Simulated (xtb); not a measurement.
# C4H6Si (SMILES C1=CC12C[SiH2]2): GFN1-xTB

Aim: the vertical singlet–triplet gap of C4H6Si at GFN1-xTB, from 2 runs. 

The results are computed with xtb 6.7.1.

4 further runs of the same task are left out: 2 that didn't finish, 2 set aside as unsound or not needed.

## Step 1: The system as given

The species is C4H6Si (11 atoms), meant as a singlet with charge 0. As SMILES, `C1=CC12C[SiH2]2`. Geometry: relaxed at GFN2-xTB.

Bond lengths: C1–C2 1.303 Å, C1–C3 1.494 Å, C2–C3 1.494 Å, C3–C4 1.523 Å, C3–Si5 1.859 Å, C4–Si5 1.903 Å, C1–H6 1.063 Å, C2–H7 1.063 Å, C4–H8 1.083 Å, C4–H9 1.083 Å, Si5–H10 1.453 Å, Si5–H11 1.453 Å. Some angles: C1–C2–C3 64.1°, C2–C1–C3 64.2°, C1–C3–C2 51.7°, C1–C3–C4 130.8°, C1–C3–Si5 144.9°, C2–C3–C4 130.9°, C2–C3–Si5 145.4°, C4–C3–Si5 67.6°, C3–C4–Si5 64.6°, C3–Si5–C4 47.7°.

## Step 2: Energy and forces at GFN1-xTB

Contents of .CHRG:

```
0
```

Contents of .UHF:

```
0
```

Contents of input.xyz:

```xyz
11

C     -1.03497     0.66439     1.26639
C     -1.05814     1.40354     0.19356
C     -0.13349     0.23031     0.15693
C     -0.15012    -1.02512    -0.70435
Si     1.57774    -0.35589    -0.27277
H     -1.39255     0.44759     2.24323
H     -1.44649     2.23292    -0.34523
H     -0.54157    -0.91896    -1.70889
H     -0.51916    -1.93022    -0.23710
H      2.33534     0.32011    -1.31228
H      2.36341    -1.06868     0.72051
```

On the command line:

```
xtb input.xyz --gfn 1 --grad --json -P 1 | tee out.txt
```

The program printed:

```text
* xtb version 6.7.1
[...]
          :  # basis functions                  38          :
[...]
          :  # electrons                        26          :
[...]
          :  Hamiltonian                  GFN1-xTB          :
[...]
          :  net charge                          0          :
          :  unpaired electrons                  0          :
[...]
   *** convergence criteria satisfied after 9 iterations ***
[...]
         ::                     SUMMARY                     ::
         :::::::::::::::::::::::::::::::::::::::::::::::::::::
         :: total energy             -13.379353169727 Eh    ::
         :: gradient norm              0.055551144464 Eh/a0 ::
         :: HOMO-LUMO gap              3.533996779507 eV    ::
         ::.................................................::
         :: SCC energy               -13.597708745783 Eh    ::
         :: -> electrostatic           0.003328099094 Eh    ::
         :: repulsion energy           0.222156456644 Eh    ::
         :: dispersion energy         -0.003800880588 Eh    ::
         :: halogen bond corr.         0.000000000000 Eh    ::
         :: add. restraining           0.000000000000 Eh    ::
         :: total charge               0.000000000000 e     ::
         :::::::::::::::::::::::::::::::::::::::::::::::::::::
[...]
        13        2.0000           -0.3743798             -10.1874 (HOMO)
        14                         -0.2445078              -6.6534 (LUMO)
[...]
     #   Z sym  total        # sym  WBO       # sym  WBO       # sym  WBO
 ---------------------------------------------------------------------------
     1   6      3.960 --     2      1.976     6      0.972     3      0.907
     2   6      3.960 --     1      1.976     7      0.972     3      0.907
     3   6      3.884 --     5      1.099     1      0.907     2      0.907
                             4      0.901
     4   6      3.939 --     5      1.065     9      0.944     8      0.944
                             3      0.901
     5  14      4.212 --     3      1.099     4      1.065    11      0.920
                            10      0.920
     6   1      0.998 --     1      0.972
     7   1      0.998 --     2      0.972
     8   1      1.001 --     4      0.944
     9   1      1.001 --     4      0.944
    10   1      0.997 --     5      0.920
[...]
          | TOTAL ENERGY              -13.379353169727 Eh   |
          | GRADIENT NORM               0.055551144464 Eh/α |
          | HOMO-LUMO GAP               3.533996779507 eV   |
           -------------------------------------------------
[...]
```

Standard error:

```text
normal termination of xtb
```

Wall time 0.026 s (1 thread of Arm Neoverse V1, shared host).

## Step 3: The triplet at the same level

Contents of coord:

```
$coord
     -1.955809847204      1.255515139940      2.393130266965  c
     -1.999594801512      2.652306204957      0.365775388683  c
     -0.252259540376      0.435222823763      0.296554720738  c
     -0.283685685829     -1.937196044876     -1.331028595880  c
      2.981496495867     -0.672534630493     -0.515460595014  si
     -2.631538114848      0.845822516121      4.239090334544  h
     -2.733469942010      4.219607258199     -0.652390150005  h
     -1.023418977314     -1.736582719486     -3.229334077112  h
     -0.981070214861     -3.647587160275     -0.448054064149  h
      4.413153007884      0.604920229754     -2.479849798824  h
      4.466197620202     -2.019512514865      1.361566570054  h
$end
```

On the command line:

```
xtb coord --gfn 1 -u 2 --norestart --grad | tee run.log
```

The program printed:

```text
* xtb version 6.7.1
[...]
          :  # basis functions                  38          :
[...]
          :  # electrons                        26          :
[...]
          :  Hamiltonian                  GFN1-xTB          :
[...]
          :  net charge                          0          :
          :  unpaired electrons                  2          :
[...]
   *** convergence criteria satisfied after 20 iterations ***
[...]
         ::                     SUMMARY                     ::
         :::::::::::::::::::::::::::::::::::::::::::::::::::::
         :: total energy             -13.235863512867 Eh    ::
         :: gradient norm              0.193000183239 Eh/a0 ::
         :: HOMO-LUMO gap              0.034821890940 eV    ::
         ::.................................................::
         :: SCC energy               -13.454219088918 Eh    ::
         :: -> electrostatic           0.002422712053 Eh    ::
         :: repulsion energy           0.222156456638 Eh    ::
         :: dispersion energy         -0.003800880588 Eh    ::
         :: halogen bond corr.         0.000000000000 Eh    ::
         :: add. restraining           0.000000000000 Eh    ::
         :: total charge               0.000000000000 e     ::
         :::::::::::::::::::::::::::::::::::::::::::::::::::::
[...]
        14        0.6623           -0.2244134              -6.1066 (HOMO)
        15        0.3377           -0.2231337              -6.0718 (LUMO)
[...]
     #   Z sym  total        # sym  WBO       # sym  WBO       # sym  WBO
 ---------------------------------------------------------------------------
     1   6      3.463 --     2      1.282     3      1.033     6      0.974
     2   6      3.462 --     1      1.282     3      1.033     7      0.974
     3   6      3.824 --     2      1.033     1      1.033     4      0.899
                             5      0.801
     4   6      3.867 --     5      0.944     8      0.938     9      0.938
                             3      0.899
     5  14      3.852 --     4      0.944    11      0.919    10      0.919
                             3      0.801
     6   1      0.997 --     1      0.974
     7   1      0.997 --     2      0.974
     8   1      1.002 --     4      0.938
     9   1      1.002 --     4      0.938
    10   1      0.996 --     5      0.919
[...]
          | TOTAL ENERGY              -13.235863512867 Eh   |
          | GRADIENT NORM               0.193000183239 Eh/α |
          | HOMO-LUMO GAP               0.034821890940 eV   |
           -------------------------------------------------
[...]
```

Standard error:

```text
normal termination of xtb
```

Run time: 0.03 s. Hardware: 1 thread of Arm Neoverse V1, shared host.

## Step 4: Summary of results

At GFN1-xTB:

| quantity | value |
| --- | --- |
| singlet: total energy | -13.37935 Eh |
| singlet: dipole moment | 0.51 D |
| singlet: HOMO energy | -10.19 eV |
| singlet: LUMO energy | -6.65 eV |
| singlet: HOMO–LUMO gap | 3.53 eV |
| singlet: dispersion energy | -9.98 kJ/mol |
| singlet: largest force on an atom | 2.017 eV/Å |
| triplet: total energy | -13.23586 Eh |
| triplet: dipole moment | 0.50 D |
| triplet: HOMO energy (partly filled) | -6.11 eV |
| triplet: LUMO energy | -6.07 eV |
| triplet: dispersion energy | -9.98 kJ/mol |
| triplet: largest force on an atom | 6.317 eV/Å |
| vertical energy of the triplet above the singlet | 3.905 eV |

**Reading.** The method runs without spin polarisation, so open shells lack the exchange term that lowers high spin: such gaps come out too high and can have the wrong sign. The largest force (singlet) is 2.02 eV/Å: the shape isn't a stationary point for this species at this level. At this shape the triplet lies 3.90 eV (377 kJ/mol) above the singlet.
